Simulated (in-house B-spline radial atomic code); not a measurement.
**Fl⁵⁴⁺: excited configurations in jj coupling**

Aim: the energies of several excited configurations of Fl⁵⁴⁺ above a reference configuration, each from its own self-consistent run.

Method: Dirac-Hartree-Fock, average of configuration, Fermi nucleus, basis-set limit. Code: in-house B-spline radial atomic code version 1.

**1. Starting point**

| Property | Result |
| --- | --- |
| element | flerovium (Z = 114) |
| charge | +54 |
| electrons | 60 |
| configuration | 1s2 2s2 2p6 3s2 3p6 3d10 4s2 4p6 4d10 4f14 |
| Hamiltonian | Dirac-Coulomb |
| nucleus | Fermi, rms radius 6.104 fm |

The configuration is taken from the isoelectronic series, and need not be the lowest at this charge.

The run's settings:

```ini
Z = 114
electrons = 60.0
configuration = 1s2 2s2 2p6 3s2 3p6 3d10 4s2 4p6 4d10 4f14
hamiltonian = dirac
method = hf
spin_polarised = False
nucleus = fermi
rms_radius = 6.103572572549927
mass_number = 290
atomic_mass = 290.191875
speed_of_light = 137.035999084
```

The reference is known from an earlier run: -47885.730961 hartree in all. Up to eight levels, counted from the top:

| orbital | occupation | energy (eV) | <r> (bohr) |
| --- | --- | --- | --- |
| 3d5/2 | 6 | -8830.29 | 0.1080 |
| 4s1/2 | 2 | -5478.16 | 0.2193 |
| 4p1/2 | 2 | -5225.17 | 0.2143 |
| 4p3/2 | 4 | -4340.72 | 0.2544 |
| 4d3/2 | 4 | -3948.22 | 0.2444 |
| 4d5/2 | 6 | -3804.17 | 0.2548 |
| 4f5/2 | 6 | -3300.10 | 0.2319 |
| 4f7/2 | 8 | -3256.79 | 0.2368 |

**2. Run with 1s2 2s2 2p6 3s2 3p6 3d10 4s2 4p6 4d10 4f-6 4f+7 5f+1**

In configurations, a minus sign after the shell means j = l − 1/2 and a plus sign j = l + 1/2; the count of electrons follows.

The settings differ from step 1 so:

```diff
@@ -2,3 +2,3 @@
 electrons = 60.0
-configuration = 1s2 2s2 2p6 3s2 3p6 3d10 4s2 4p6 4d10 4f14
+configuration = 1s2 2s2 2p6 3s2 3p6 3d10 4s2 4p6 4d10 4f-6 4f+7 5f+1
 hamiltonian = dirac
```

Results of the run (chosen fields of its result record, rounded):

```text
{
  "status": "converged",
  "scf [iteration, energy, orbital gradient]": [
    [1, -47595.9898066, 10.5],
    [2, -47819.5998503, 2.44],
    [3, -47834.5081513, 0.92],
    [4, -47836.6018074, 0.352],
    [5, -47836.9055761, 0.0875],
    [6, -47836.9301168, 0.00229],
    [7, -47836.9301262, 7.88e-05],
    [8, -47836.9301262, 1.39e-06],
    [9, -47836.9301262, 3.36e-08]
  ],
  "energy [hartree]": {"total": -47836.9301262, "kinetic": 70286.884063, "nuclear": -128677.642087, "coulomb": 11153.5903606, "exact_exchange": -599.762462482},
  "breit [hartree]": {"gaunt": 93.21134, "retardation": -9.258999, "frequency_dependence": -2.73323},
  "qed [hartree]": {"uehling": -35.33092, "wichmann_kroll": 2.252586},
  "recoil [hartree]": 0.04324337,
  "orbitals [hartree, bohr; first row names the columns]": [
    ["name", "occ", "eps", "<r>"],
    ["1s1/2", 2.0, -7513.6777, 0.009484],
    ["2s1/2", 2.0, -1618.3932, 0.038837],
    ["2p1/2", 2.0, -1579.7363, 0.029958],
    ["2p3/2", 4.0, -1137.4107, 0.043673],
    ["3s1/2", 2.0, -501.09572, 0.10305],
    ["3p1/2", 2.0, -482.24457, 0.095062],
    ["3p3/2", 4.0, -373.49458, 0.11914],
    ["3d3/2", 4.0, -344.24444, 0.10152],
    ["3d5/2", 6.0, -326.06347, 0.10797],
    ["4s1/2", 2.0, -202.55025, 0.21891],
    ["4p1/2", 2.0, -193.30291, 0.21391],
    ["4p3/2", 4.0, -160.56452, 0.25371],
    ["4d3/2", 4.0, -146.24264, 0.24352],
    ["4d5/2", 6.0, -140.79286, 0.25401],
    ["4f5/2", 6.0, -122.52174, 0.2308],
    ["4f7/2", 7.0, -120.89448, 0.23554],
    ["5f7/2", 1.0, -70.74367, 0.47567]
  ],
  "sum_r [bohr^k]": {"-1": 1129.823, "1": 10.1458, "2": 2.543578},
  "energy_minus_base [hartree]": 48.8008346
}
```

Wall time 0.52 s (1 thread, shared host).

energy_minus_base is the energy less that of the reference run.

**3. 1s2 2s2 2p6 3s2 3p6 3d10 4s2 4p6 4d-4 4d+5 4f14 6d+1**

The settings differ from step 2 so:

```diff
@@ -2,3 +2,3 @@
 electrons = 60.0
-configuration = 1s2 2s2 2p6 3s2 3p6 3d10 4s2 4p6 4d10 4f-6 4f+7 5f+1
+configuration = 1s2 2s2 2p6 3s2 3p6 3d10 4s2 4p6 4d-4 4d+5 4f14 6d+1
 hamiltonian = dirac
```

From the record:

```text
{
  "status": "converged",
  "scf [iteration, energy, orbital gradient]": [
    [1, -47550.8444483, 10.5],
    [2, -47780.7805826, 2.59],
    [3, -47795.7180713, 0.919],
    [4, -47797.7998019, 0.347],
    [5, -47798.0991611, 0.0923],
    [6, -47798.1237285, 0.00215],
    [7, -47798.1237369, 3.2e-05],
    [8, -47798.1237369, 8.2e-07]
  ],
  "energy [hartree]": {"total": -47798.1237369, "kinetic": 70246.3393702, "nuclear": -128561.107897, "coulomb": 11115.1660518, "exact_exchange": -598.521262419},
  "breit [hartree]": {"gaunt": 93.11404, "retardation": -9.240941, "frequency_dependence": -2.730896},
  "qed [hartree]": {"uehling": -35.33269, "wichmann_kroll": 2.252696},
  "recoil [hartree]": 0.04323588,
  "orbitals [hartree, bohr; first row names the columns]": [
    ["name", "occ", "eps", "<r>"],
    ["1s1/2", 2.0, -7514.7137, 0.009484],
    ["2s1/2", 2.0, -1619.3478, 0.038835],
    ["2p1/2", 2.0, -1580.7421, 0.029956],
    ["2p3/2", 4.0, -1138.3149, 0.043667],
    ["3s1/2", 2.0, -501.73544, 0.10303],
    ["3p1/2", 2.0, -482.91228, 0.095034],
    ["3p3/2", 4.0, -374.11416, 0.11911],
    ["3d3/2", 4.0, -344.90362, 0.10147],
    ["3d5/2", 6.0, -326.70292, 0.10807],
    ["4s1/2", 2.0, -203.043, 0.21888],
    ["4p1/2", 2.0, -193.83813, 0.2139],
    ["4p3/2", 4.0, -160.99305, 0.25369],
    ["4d3/2", 4.0, -146.79359, 0.24349],
    ["4d5/2", 5.0, -141.44342, 0.25372],
    ["4f5/2", 6.0, -123.04047, 0.23082],
    ["4f7/2", 8.0, -121.3232, 0.23551],
    ["6d5/2", 1.0, -52.073564, 0.74428]
  ],
  "sum_r [bohr^k]": {"-1": 1128.8, "1": 10.39421, "2": 2.897386},
  "energy_minus_base [hartree]": 87.6072239
}
```

Run time: 0.5 s. Hardware: 1 thread, shared host.

**4. 1s2 2s2 2p6 3s2 3p6 3d10 4s2 4p6 4d-3 4d+6 4f14 6g+1**

The settings differ from step 3 so:

```diff
@@ -2,3 +2,3 @@
 electrons = 60.0
-configuration = 1s2 2s2 2p6 3s2 3p6 3d10 4s2 4p6 4d-4 4d+5 4f14 6d+1
+configuration = 1s2 2s2 2p6 3s2 3p6 3d10 4s2 4p6 4d-3 4d+6 4f14 6g+1
 hamiltonian = dirac
```

From the record:

```text
{
  "status": "converged",
  "scf [iteration, energy, orbital gradient]": [
    [1, -47536.5359783, 10.6],
    [2, -47767.4264592, 2.51],
    [3, -47782.2489199, 0.921],
    [4, -47784.3242614, 0.348],
    [5, -47784.624924, 0.0887],
    [6, -47784.6491982, 0.00223],
    [7, -47784.6492071, 3.6e-05],
    [8, -47784.6492071, 9.08e-07]
  ],
  "energy [hartree]": {"total": -47784.6492071, "kinetic": 70221.2743588, "nuclear": -128514.179964, "coulomb": 11106.5277172, "exact_exchange": -598.271319501},
  "breit [hartree]": {"gaunt": 93.01425, "retardation": -9.234955, "frequency_dependence": -2.734426},
  "qed [hartree]": {"uehling": -35.33408, "wichmann_kroll": 2.25278},
  "recoil [hartree]": 0.04323771,
  "orbitals [hartree, bohr; first row names the columns]": [
    ["name", "occ", "eps", "<r>"],
    ["1s1/2", 2.0, -7515.1356, 0.009484],
    ["2s1/2", 2.0, -1619.7044, 0.038833],
    ["2p1/2", 2.0, -1581.0582, 0.029953],
    ["2p3/2", 4.0, -1138.7046, 0.043665],
    ["3s1/2", 2.0, -501.92679, 0.10301],
    ["3p1/2", 2.0, -483.08198, 0.095023],
    ["3p3/2", 4.0, -374.29283, 0.1191],
    ["3d3/2", 4.0, -344.98448, 0.10156],
    ["3d5/2", 6.0, -326.95036, 0.10793],
    ["4s1/2", 2.0, -203.09494, 0.21884],
    ["4p1/2", 2.0, -193.60222, 0.2138],
    ["4p3/2", 4.0, -161.17032, 0.25358],
    ["4d3/2", 3.0, -146.80054, 0.24331],
    ["4d5/2", 6.0, -141.50682, 0.25375],
    ["4f5/2", 6.0, -122.9194, 0.23062],
    ["4f7/2", 8.0, -121.50521, 0.23545],
    ["6g9/2", 1.0, -43.87313, 0.74951]
  ],
  "sum_r [bohr^k]": {"-1": 1128.389, "1": 10.40643, "2": 2.916562},
  "energy_minus_base [hartree]": 101.081754
}
```

Wall time 0.55 s (1 thread, shared host).

**5. Run with 1s2 2s2 2p6 3s2 3p6 3d10 4s2 4p6 4d-3 4d+6 4f14 8d-1**

The settings differ from step 4 so:

```diff
@@ -2,3 +2,3 @@
 electrons = 60.0
-configuration = 1s2 2s2 2p6 3s2 3p6 3d10 4s2 4p6 4d-3 4d+6 4f14 6g+1
+configuration = 1s2 2s2 2p6 3s2 3p6 3d10 4s2 4p6 4d-3 4d+6 4f14 8d-1
 hamiltonian = dirac
```

From the record:

```text
{
  "status": "converged",
  "scf [iteration, energy, orbital gradient]": [
    [1, -47520.6242183, 10.6],
    [2, -47751.7865219, 2.51],
    [3, -47766.4086623, 0.92],
    [4, -47768.4633681, 0.348],
    [5, -47768.7629241, 0.0881],
    [6, -47768.7867673, 0.00219],
    [7, -47768.7867759, 3.28e-05],
    [8, -47768.7867759, 9.1e-07]
  ],
  "energy [hartree]": {"total": -47768.7867759, "kinetic": 70206.6793151, "nuclear": -128444.365319, "coulomb": 11066.8619304, "exact_exchange": -597.962702408},
  "breit [hartree]": {"gaunt": 93.02897, "retardation": -9.23582, "frequency_dependence": -2.73442},
  "qed [hartree]": {"uehling": -35.33393, "wichmann_kroll": 2.252771},
  "recoil [hartree]": 0.04322742,
  "orbitals [hartree, bohr; first row names the columns]": [
    ["name", "occ", "eps", "<r>"],
    ["1s1/2", 2.0, -7515.7471, 0.009484],
    ["2s1/2", 2.0, -1620.33, 0.038833],
    ["2p1/2", 2.0, -1581.6819, 0.029954],
    ["2p3/2", 4.0, -1139.3323, 0.043665],
    ["3s1/2", 2.0, -502.59774, 0.10302],
    ["3p1/2", 2.0, -483.74937, 0.095028],
    ["3p3/2", 4.0, -374.97097, 0.1191],
    ["3d3/2", 4.0, -345.6583, 0.10157],
    ["3d5/2", 6.0, -327.62139, 0.10794],
    ["4s1/2", 2.0, -203.78493, 0.21882],
    ["4p1/2", 2.0, -194.29771, 0.21377],
    ["4p3/2", 4.0, -161.84334, 0.25352],
    ["4d3/2", 3.0, -147.48887, 0.24322],
    ["4d5/2", 6.0, -142.17309, 0.25367],
    ["4f5/2", 6.0, -123.61137, 0.23054],
    ["4f7/2", 8.0, -122.17244, 0.23535],
    ["8d3/2", 1.0, -28.009235, 1.4226]
  ],
  "sum_r [bohr^k]": {"-1": 1127.776, "1": 11.07713, "2": 4.543376},
  "energy_minus_base [hartree]": 116.944185
}
```

It took 0.53 s on 1 thread, shared host.

**6. Run with 1s2 2s2 2p6 3s2 3p6 3d10 4s2 4p6 4d-3 4d+6 4f14 5f+1**

The settings differ from step 5 so:

```diff
@@ -2,3 +2,3 @@
 electrons = 60.0
-configuration = 1s2 2s2 2p6 3s2 3p6 3d10 4s2 4p6 4d-3 4d+6 4f14 8d-1
+configuration = 1s2 2s2 2p6 3s2 3p6 3d10 4s2 4p6 4d-3 4d+6 4f14 5f+1
 hamiltonian = dirac
```

From the record:

```text
{
  "status": "converged",
  "scf [iteration, energy, orbital gradient]": [
    [1, -47564.7691895, 10.5],
    [2, -47792.8149289, 2.78],
    [3, -47808.9296978, 1.02],
    [4, -47811.1714843, 0.389],
    [5, -47811.4909607, 0.0949],
    [6, -47811.5179062, 0.00285],
    [7, -47811.5179209, 0.000108],
    [8, -47811.5179209, 1.94e-06],
    [9, -47811.5179209, 3.9e-08]
  ],
  "energy [hartree]": {"total": -47811.5179209, "kinetic": 70247.2601618, "nuclear": -128611.204054, "coulomb": 11151.0800548, "exact_exchange": -598.654083717},
  "breit [hartree]": {"gaunt": 93.03604, "retardation": -9.239694, "frequency_dependence": -2.734069},
  "qed [hartree]": {"uehling": -35.3332, "wichmann_kroll": 2.252724},
  "recoil [hartree]": 0.04322622,
  "orbitals [hartree, bohr; first row names the columns]": [
    ["name", "occ", "eps", "<r>"],
    ["1s1/2", 2.0, -7514.2765, 0.009484],
    ["2s1/2", 2.0, -1618.8308, 0.038833],
    ["2p1/2", 2.0, -1580.1881, 0.029953],
    ["2p3/2", 4.0, -1137.8302, 0.043665],
    ["3s1/2", 2.0, -501.08708, 0.10302],
    ["3p1/2", 2.0, -482.22734, 0.095033],
    ["3p3/2", 4.0, -373.48504, 0.11912],
    ["3d3/2", 4.0, -344.13319, 0.10158],
    ["3d5/2", 6.0, -326.13665, 0.10795],
    ["4s1/2", 2.0, -202.41288, 0.21893],
    ["4p1/2", 2.0, -192.91524, 0.2139],
    ["4p3/2", 4.0, -160.52245, 0.25376],
    ["4d3/2", 3.0, -146.14445, 0.2435],
    ["4d5/2", 6.0, -140.85632, 0.254],
    ["4f5/2", 6.0, -122.24125, 0.2309],
    ["4f7/2", 8.0, -120.84268, 0.23571],
    ["5f7/2", 1.0, -70.752588, 0.4755]
  ],
  "sum_r [bohr^k]": {"-1": 1129.24, "1": 10.1396, "2": 2.53971},
  "energy_minus_base [hartree]": 74.2130399
}
```

Run time: 0.52 s. Hardware: 1 thread, shared host.

**7. Energies above the reference**

| net move | configuration | energy above the reference (eV) | largest <r> (bohr) |
| --- | --- | --- | --- |
| 4f7/2 → 5f7/2 | 1s2 2s2 2p6 3s2 3p6 3d10 4s2 4p6 4d10 4f-6 4f+7 5f+1 | 1327.94 | 0.476 |
| 4d3/2 → 5f7/2 | 1s2 2s2 2p6 3s2 3p6 3d10 4s2 4p6 4d-3 4d+6 4f14 5f+1 | 2019.44 | 0.476 |
| 4d5/2 → 6d5/2 | 1s2 2s2 2p6 3s2 3p6 3d10 4s2 4p6 4d-4 4d+5 4f14 6d+1 | 2383.91 | 0.744 |
| 4d3/2 → 6g9/2 | 1s2 2s2 2p6 3s2 3p6 3d10 4s2 4p6 4d-3 4d+6 4f14 6g+1 | 2750.57 | 0.750 |
| 4d3/2 → 8d3/2 | 1s2 2s2 2p6 3s2 3p6 3d10 4s2 4p6 4d-3 4d+6 4f14 8d-1 | 3182.21 | 1.42 |

At the bottom stands 4f7/2 → 5f7/2 (1327.94 eV), at the top 4d3/2 → 8d3/2 (3182.21 eV). Two partly filled shells share a symmetry and can mix in the average, which may lower the energy, for: 4f7/2 → 5f7/2; 4d5/2 → 6d5/2; 4d3/2 → 8d3/2. These are averages over configurations, without correlation, not spectroscopic levels.
